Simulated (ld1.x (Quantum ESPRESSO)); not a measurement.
# A TM potential for Pr, from input to tests, part 2 of 2

Do these settings give a usable potential? It is generated, then checked for transferability, scattering, ghosts and hardness.

ld1.x (Quantum ESPRESSO) 7.5; PBE, scalar-relativistic. Earlier steps stand in the parts before.

### 3 Transferability test

Pr.test.in reads:

```
 &input
   title='Pr', zed=59., rel=1, dft='PBE', iswitch=2,
   config='[Xe] 4f3 5d0 6s1.5 6p0'
 /
 &test
   file_pseudo='Pr.UPF', nconf=8,
   configts(1)='4f3 5d0 6s1.5 6p0',
   configts(2)='4f3 5d0 6s2 6p0',
   configts(3)='4f3 5d0 6s1 6p0',
   configts(4)='4f3 5d0 6s0 6p0',
   configts(5)='4f3 5d0 6s0 6p2',
   configts(6)='4f2 5d1 6s1 6p0',
   configts(7)='4f2 5d0 6s0 6p0',
   configts(8)='4f1 5d0 6s0 6p0'
 /
```

Started as:

```console
$ ld1.x < Pr.test.in > Pr.test.out
```

Pr.test.out, the pseudopotential blocks, each with the warnings that came before it:

```text
     ---------------------- Testing the pseudopotential ----------------------

     Pr
     scalar relativistic calculation

     atomic number is 59.00   valence charge is  5.00
     dft =PBE   lsd =0 sic =0 latt =0  beta=0.20 tr2=1.0E-14
     mesh =1255 r(mesh) =  99.23220 xmin = -7.00 dx = 0.01250

     n l     nl             e AE (Ry)        e PS (Ry)    De AE-PS (Ry)
     4 3     4F   1( 3.00)       -0.29370       -0.29367       -0.00003
     3 2     5D   1( 0.00)       -0.33551       -0.33550       -0.00000
     1 0     6S   1( 1.50)       -0.41889       -0.41889        0.00000
     2 1     6P   1( 0.00)       -0.23117       -0.23117       -0.00000

     eps = 2.1E-15  iter =  6

     Etot =  -18474.500675 Ry,   -9237.250337 Ha, -251358.386778 eV
     Etotps =   -67.001879 Ry,     -33.500939 Ha,    -911.606998 eV

     Ekin =      60.443147 Ry,      30.221573 Ha,     822.370906 eV
     Encl =     -52.128092 Ry,     -26.064046 Ha,    -709.238821 eV
     Ehrt =       9.912347 Ry,       4.956173 Ha,     134.864347 eV
     Ecxc =     -63.404920 Ry,     -31.702460 Ha,    -862.667890 eV
     (Ecc =     -55.785230 Ry,     -27.892615 Ha,    -758.996718 eV)
     Epseu=     -21.824360 Ry,     -10.912180 Ha,    -296.935541 eV

     ---------------------- End of pseudopotential test ----------------------

     ---------------------- Testing the pseudopotential ----------------------

     Pr
     scalar relativistic calculation

     atomic number is 59.00   valence charge is  5.00
     dft =PBE   lsd =0 sic =0 latt =0  beta=0.20 tr2=1.0E-14
     mesh =1255 r(mesh) =  99.23220 xmin = -7.00 dx = 0.01250

     n l     nl             e AE (Ry)        e PS (Ry)    De AE-PS (Ry)
     4 3     4F   1( 3.00)       -0.09188       -0.09344        0.00156
     3 2     5D   1( 0.00)       -0.14869       -0.14848       -0.00021
     1 0     6S   1( 2.00)       -0.25442       -0.25418       -0.00024
     2 1     6P   1( 0.00)       -0.09148       -0.09179        0.00031

     eps = 5.4E-15  iter = 11

     Etot =  -18474.668431 Ry,   -9237.334216 Ha, -251360.669225 eV
     Etotps =   -67.169634 Ry,     -33.584817 Ha,    -913.889421 eV
     dEtot_ae =      -0.167757 Ry
     dEtot_ps =      -0.167755 Ry,   Delta E=      -0.000002 Ry

     Ekin =      60.250371 Ry,      30.125185 Ha,     819.748058 eV
     Encl =     -53.054492 Ry,     -26.527246 Ha,    -721.843135 eV
     Ehrt =      10.838012 Ry,       5.419006 Ha,     147.458668 eV
     Ecxc =     -63.523071 Ry,     -31.761536 Ha,    -864.275413 eV
     (Ecc =     -55.785230 Ry,     -27.892615 Ha,    -758.996718 eV)
     Epseu=     -21.680454 Ry,     -10.840227 Ha,    -294.977599 eV

     ---------------------- End of pseudopotential test ----------------------

     ---------------------- Testing the pseudopotential ----------------------

     Pr
     scalar relativistic calculation

     atomic number is 59.00   valence charge is  5.00
     dft =PBE   lsd =0 sic =0 latt =0  beta=0.20 tr2=1.0E-14
     mesh =1255 r(mesh) =  99.23220 xmin = -7.00 dx = 0.01250

     n l     nl             e AE (Ry)        e PS (Ry)    De AE-PS (Ry)
     4 3     4F   1( 3.00)       -0.51664       -0.51596       -0.00068
     3 2     5D   1( 0.00)       -0.53977       -0.54088        0.00111
     1 0     6S   1( 1.00)       -0.59394       -0.59480        0.00085
     2 1     6P   1( 0.00)       -0.38207       -0.38298        0.00091

     eps = 7.5E-15  iter =  7

     Etot =  -18474.247966 Ry,   -9237.123983 Ha, -251354.948499 eV
     Etotps =   -66.748897 Ry,     -33.374449 Ha,    -908.165014 eV
     dEtot_ae =       0.252709 Ry
     dEtot_ps =       0.252981 Ry,   Delta E=      -0.000272 Ry

     Ekin =      60.642598 Ry,      30.321299 Ha,     825.084584 eV
     Encl =     -51.092255 Ry,     -25.546127 Ha,    -695.145538 eV
     Ehrt =       8.991800 Ry,       4.495900 Ha,     122.339676 eV
     Ecxc =     -63.278162 Ry,     -31.639081 Ha,    -860.943251 eV
     (Ecc =     -55.785230 Ry,     -27.892615 Ha,    -758.996718 eV)
     Epseu=     -22.012880 Ry,     -11.006440 Ha,    -299.500485 eV

     ---------------------- End of pseudopotential test ----------------------

     Warning: n=2, l=1 expected 0 nodes, found 1
     ---------------------- Testing the pseudopotential ----------------------

     Pr
     scalar relativistic calculation

     atomic number is 59.00   valence charge is  5.00
     dft =PBE   lsd =0 sic =0 latt =0  beta=0.20 tr2=1.0E-14
     mesh =1255 r(mesh) =  99.23220 xmin = -7.00 dx = 0.01250

     n l     nl             e AE (Ry)        e PS (Ry)    De AE-PS (Ry)
     4 3     4F   1( 3.00)       -1.01718       -1.01962        0.00244
     3 2     5D   1( 0.00)       -0.99255       -1.00033        0.00778  !
     1 0     6S   1( 0.00)       -0.96939       -0.97626        0.00687  !
     2 1     6P   1( 0.00)       -0.69991       -0.69991        0.00000

     eps = 8.8E-17  iter =  7

     Etot =  -18473.466989 Ry,   -9236.733495 Ha, -251344.322773 eV
     Etotps =   -65.964844 Ry,     -32.982422 Ha,    -897.497429 eV
     dEtot_ae =       1.033685 Ry
     dEtot_ps =       1.037034 Ry,   Delta E=      -0.003349 Ry

     Ekin =      61.066240 Ry,      30.533120 Ha,     830.848521 eV
     Encl =     -48.727057 Ry,     -24.363529 Ha,    -662.965384 eV
     Ehrt =       7.253605 Ry,       3.626803 Ha,      98.690324 eV
     Ecxc =     -63.008936 Ry,     -31.504468 Ha,    -857.280254 eV
     (Ecc =     -55.785230 Ry,     -27.892615 Ha,    -758.996718 eV)
     Epseu=     -22.548696 Ry,     -11.274348 Ha,    -306.790636 eV

     ---------------------- End of pseudopotential test ----------------------

     ---------------------- Testing the pseudopotential ----------------------

     Pr
     scalar relativistic calculation

     atomic number is 59.00   valence charge is  5.00
     dft =PBE   lsd =0 sic =0 latt =0  beta=0.20 tr2=1.0E-14
     mesh =1255 r(mesh) =  99.23220 xmin = -7.00 dx = 0.01250

     n l     nl             e AE (Ry)        e PS (Ry)    De AE-PS (Ry)
     4 3     4F   1( 3.00)       -0.25234       -0.24296       -0.00938  !
     3 2     5D   1( 0.00)       -0.27274       -0.27320        0.00046
     1 0     6S   1( 0.00)       -0.34093       -0.34152        0.00059
     2 1     6P   1( 2.00)       -0.16293       -0.16255       -0.00038

     eps = 7.6E-15  iter = 16

     Etot =  -18474.327435 Ry,   -9237.163717 Ha, -251356.029731 eV
     Etotps =   -66.827587 Ry,     -33.413793 Ha,    -909.235639 eV
     dEtot_ae =       0.173240 Ry
     dEtot_ps =       0.174292 Ry,   Delta E=      -0.001052 Ry

     Ekin =      60.752428 Ry,      30.376214 Ha,     826.578888 eV
     Encl =     -52.591705 Ry,     -26.295853 Ha,    -715.546601 eV
     Ehrt =      10.220525 Ry,       5.110262 Ha,     139.057322 eV
     Ecxc =     -63.441983 Ry,     -31.720991 Ha,    -863.172150 eV
     (Ecc =     -55.785230 Ry,     -27.892615 Ha,    -758.996718 eV)
     Epseu=     -21.766851 Ry,     -10.883426 Ha,    -296.153098 eV

     ---------------------- End of pseudopotential test ----------------------

     ---------------------- Testing the pseudopotential ----------------------

     Pr
     scalar relativistic calculation

     atomic number is 59.00   valence charge is  5.00
     dft =PBE   lsd =0 sic =0 latt =0  beta=0.20 tr2=1.0E-14
     mesh =1255 r(mesh) =  99.23220 xmin = -7.00 dx = 0.01250

     n l     nl             e AE (Ry)        e PS (Ry)    De AE-PS (Ry)
     4 3     4F   1( 2.00)       -0.89661       -1.06121        0.16460  !
     3 2     5D   1( 1.00)       -0.63059       -0.66110        0.03051  !
     1 0     6S   1( 1.00)       -0.63409       -0.63028       -0.00381
     2 1     6P   1( 0.00)       -0.40494       -0.40494        0.00000

     eps = 3.0E-15  iter =  9

     Etot =  -18474.131358 Ry,   -9237.065679 Ha, -251353.361970 eV
     Etotps =   -66.576413 Ry,     -33.288207 Ha,    -905.818245 eV
     dEtot_ae =       0.369317 Ry
     dEtot_ps =       0.425466 Ry,   Delta E=      -0.056149 Ry

     Ekin =      47.976976 Ry,      23.988488 Ha,     652.760007 eV
     Encl =     -43.281740 Ry,     -21.640870 Ha,    -588.878071 eV
     Ehrt =       7.535966 Ry,       3.767983 Ha,     102.532043 eV
     Ecxc =     -62.143397 Ry,     -31.071699 Ha,    -845.503990 eV
     (Ecc =     -55.785230 Ry,     -27.892615 Ha,    -758.996718 eV)
     Epseu=     -16.664218 Ry,      -8.332109 Ha,    -226.728234 eV

     ---------------------- End of pseudopotential test ----------------------

     ---------------------- Testing the pseudopotential ----------------------

     Pr
     scalar relativistic calculation

     atomic number is 59.00   valence charge is  5.00
     dft =PBE   lsd =0 sic =0 latt =0  beta=0.20 tr2=1.0E-14
     mesh =1255 r(mesh) =  99.23220 xmin = -7.00 dx = 0.01250

     n l     nl             e AE (Ry)        e PS (Ry)    De AE-PS (Ry)
     4 3     4F   1( 2.00)       -2.18949       -2.45049        0.26100  !
     3 2     5D   1( 0.00)       -1.75753       -1.84917        0.09164  !
     1 0     6S   1( 0.00)       -1.54450       -1.56786        0.02337  !
     2 1     6P   1( 0.00)       -1.19746       -1.19746        0.00000

     eps = 1.1E-18  iter =  7

     Etot =  -18471.881003 Ry,   -9235.940502 Ha, -251322.744337 eV
     Etotps =   -64.264099 Ry,     -32.132049 Ha,    -874.357604 eV
     dEtot_ae =       2.619671 Ry
     dEtot_ps =       2.737780 Ry,   Delta E=      -0.118109 Ry

     Ekin =      46.864474 Ry,      23.432237 Ha,     637.623657 eV
     Encl =     -35.845733 Ry,     -17.922867 Ha,    -487.706043 eV
     Ehrt =       3.649497 Ry,       1.824749 Ha,      49.653942 eV
     Ecxc =     -61.055985 Ry,     -30.527992 Ha,    -830.708990 eV
     (Ecc =     -55.785230 Ry,     -27.892615 Ha,    -758.996718 eV)
     Epseu=     -17.876353 Ry,      -8.938176 Ha,    -243.220170 eV

     ---------------------- End of pseudopotential test ----------------------

     Warning: n=1, l=0 expected 0 nodes, found 2
     Warning: n=4, l=3 expected 0 nodes, found 1
     ---------------------- Testing the pseudopotential ----------------------

     Pr
     scalar relativistic calculation

     atomic number is 59.00   valence charge is  5.00
     dft =PBE   lsd =0 sic =0 latt =0  beta=0.20 tr2=1.0E-14
     mesh =1255 r(mesh) =  99.23220 xmin = -7.00 dx = 0.01250

     n l     nl             e AE (Ry)        e PS (Ry)    De AE-PS (Ry)
     4 3     4F   1( 1.00)       -3.56825       -4.20477        0.63652  !
     3 2     5D   1( 0.00)       -2.63388       -2.86161        0.22773  !
     1 0     6S   1( 0.00)       -2.19671       -2.59306        0.39634  !
     2 1     6P   1( 0.00)       -1.77853       -1.77853        0.00000

     eps = 1.5E-15  iter =  5

     Etot =  -18469.013703 Ry,   -9234.506852 Ha, -251283.732730 eV
     Etotps =   -60.957448 Ry,     -30.478724 Ha,    -829.368329 eV
     dEtot_ae =       5.486971 Ry
     dEtot_ps =       6.044431 Ry,   Delta E=      -0.557459 Ry

     Ekin =      25.919651 Ry,      12.959825 Ha,     352.654816 eV
     Encl =     -19.121481 Ry,      -9.560740 Ha,    -260.160998 eV
     Ehrt =       0.988110 Ry,       0.494055 Ha,      13.443925 eV
     Ecxc =     -58.571637 Ry,     -29.285818 Ha,    -796.907714 eV
     (Ecc =     -55.785230 Ry,     -27.892615 Ha,    -758.996718 eV)
     Epseu=     -10.172092 Ry,      -5.086046 Ha,    -138.398357 eV

     ---------------------- End of pseudopotential test ----------------------
```

Excitation and ionisation energies from 4f3 5d0 6s1.5 6p0, with the error of the potential. A star marks tests that logged a warning.

| valence configuration | charge | ΔE all-electron (eV) | error AE − PS (meV) |
| --- | --- | --- | --- |
| 4f3 5d0 6s2 6p0 | 0 | -2.282 | 0.0 |
| 4f3 5d0 6s1 6p0 | +1 | 3.438 | -3.7 |
| 4f3 5d0 6s0 6p0 * | +2 | 14.064 | -46 |
| 4f3 5d0 6s0 6p2 | 0 | 2.357 | -14 |
| 4f2 5d1 6s1 6p0 | +1 | 5.025 | -764 |
| 4f2 5d0 6s0 6p0 | +3 | 35.642 | -1607 |
| 4f1 5d0 6s0 6p0 * | +4 | 74.654 | -7585 |

### 4 Logarithmic derivatives

Taken from the files of the generation run. The phase is arctan(r·u′/u) with u = r·R, unwrapped, with energies in Ry. A pole is an energy at which the radial function vanishes at the test radius. The pseudo phase is shifted by a multiple of π to meet the all-electron one at the reference energy. Levels narrower than the energy grid can be missing from the poles. The last column is the largest difference on the grid between −1 and +1 Ry.

| channel | radius (bohr) | reference (Ry) | poles AE | poles PS | window around the reference with phases within 0.05 rad (Ry) | largest difference near zero (rad) |
| --- | --- | --- | --- | --- | --- | --- |
| s | 3.73 | -0.42 | 0.88 | 0.81, 4.37 | below 1.6 | 0.014 |
| p | 3.73 | -0.23 | -1.74, 1.72 | 0.18, 2.66 | -1.4 to -0.1 | 2.822 |
| d | 3.73 | -0.34 | 0.02, 3.28 | 0.02, 2.99 | below 1.1 | 0.016 |
| f | 3.73 | -0.29 | -0.27, 1.97 | -0.27, 1.99 | below 3.1 | 0.017 |

Phases (rad) along the scan:

```tsv
E (Ry)	p AE	p PS	d AE	d PS
-2.00	1.261	-1.782	1.362	1.362
-1.52	-1.748	-1.819	1.320	1.319
-1.04	-1.848	-1.880	1.229	1.228
-0.56	-1.991	-2.007	0.736	0.735
-0.08	-2.485	-2.526	-1.489	-1.489
0.40	-4.058	-5.795	-1.741	-1.744
0.88	-4.517	-7.340	-1.971	-1.987
1.36	-4.654	-7.645	-2.968	-3.160
1.84	-4.729	-7.758	-4.315	-4.377
2.32	-4.790	-7.821	-4.560	-4.593
2.80	-4.861	-7.867	-4.655	-4.685
3.28	-4.990	-7.908	-4.712	-4.751
3.76	-5.474	-7.957	-4.760	-4.830
4.24	-7.227	-8.035	-4.811	-5.029
4.72	-7.622	-8.249	-4.890	-7.127
```

### 5 Cutoff and ghost test in a Bessel basis

A separate test, outside the generator: the pseudo-atom's Hamiltonian at the reference potential is diagonalised in spherical Bessel functions j_l(qr) that vanish at 20 bohr, with q² up to the cutoff.

All-electron valence levels (Ry): 6s -0.4189, 6p -0.2312, 5d -0.3355, 4f -0.2937. The lowest levels of each channel (Ry) by cutoff; the last column sums, over occupied levels, occupation times the distance from the level at 400 Ry. A positive value at high cutoff is not a bound level.

```tsv
cutoff (Ry)	s #1	s #2	s #3	p #1	p #2	d #1	f #1	Σ f·Δε (mRy)
8	-10.5741	-0.4188	-0.0924	-0.7397	-0.1942	-0.3197	0.0066	901.0
21	-15.3158	-0.5619	-0.4189	-3.1395	-0.2306	-0.3354	0.0064	900.2
45	-16.4358	-1.8869	-0.4189	-4.1418	-0.2312	-0.3355	0.0062	899.8
90	-16.5119	-2.0983	-0.4189	-4.2379	-0.2312	-0.3355	0.0052	896.6
160	-16.5122	-2.1002	-0.4189	-4.2389	-0.2312	-0.3355	-0.2823	34.1
200	-16.5122	-2.1002	-0.4189	-4.2389	-0.2312	-0.3355	-0.2931	1.9
230	-16.5122	-2.1002	-0.4189	-4.2389	-0.2312	-0.3355	-0.2935	0.6
300	-16.5122	-2.1002	-0.4189	-4.2389	-0.2312	-0.3355	-0.2936	0.3
400	-16.5122	-2.1002	-0.4189	-4.2389	-0.2312	-0.3355	-0.2937	0.0
```

The sum stays within 10 mRy from 200 Ry and within 1 mRy from 230 Ry. The sum leaves out empty levels, which can need more. Ghost test: ghost states, bound below the all-electron valence or empty levels of the same l: s at -224.7 eV, p at -57.7 eV, s at -28.6 eV.

### 6 What came out

This closing draws on all 2 parts.

| quantity | value |
| --- | --- |
| cutoffs for 10 and 1 mRy, occupied levels | 200 Ry and 230 Ry |
| bound ghosts | s at -224.66 eV, p at -57.67 eV, s at -28.57 eV |
| largest test error (AE − PS) | -7585 meV, for 4f1 5d0 6s0 6p0 (one of 2 tests with a warning) |
| largest phase difference near zero energy, channels read | 2.822 rad |

It has a bound ghost (s, p), a state that the atom doesn't have, and that rules the file out. By total energies transferability is poor: the largest error is 7585 meV on 74.7 eV, for 4f1 5d0 6s0 6p0. That test lies far up in energy; among those under 40 eV, nearer to bonding, the largest error is 1607 meV. The potential is very hard: the looser tolerance needs 200 Ry. The slowest occupied level is 4f: taken alone it needs 200 Ry to come within 1 mRy, against 6 Ry or less for 6s. Of the channels read, p scatters worst near zero energy, by up to 2.82 rad. A step near π is an extra or missing state, not a misfit of shape. The pseudo curves have a pole with no partner nearby in the atom's: p at 0.18 Ry. At positive energy that is a spurious or a displaced resonance.

Cost: the calculation behind this took 3.2 s of wall time on one thread of AMD EPYC 7R13. The machine was shared, so the time is rough.
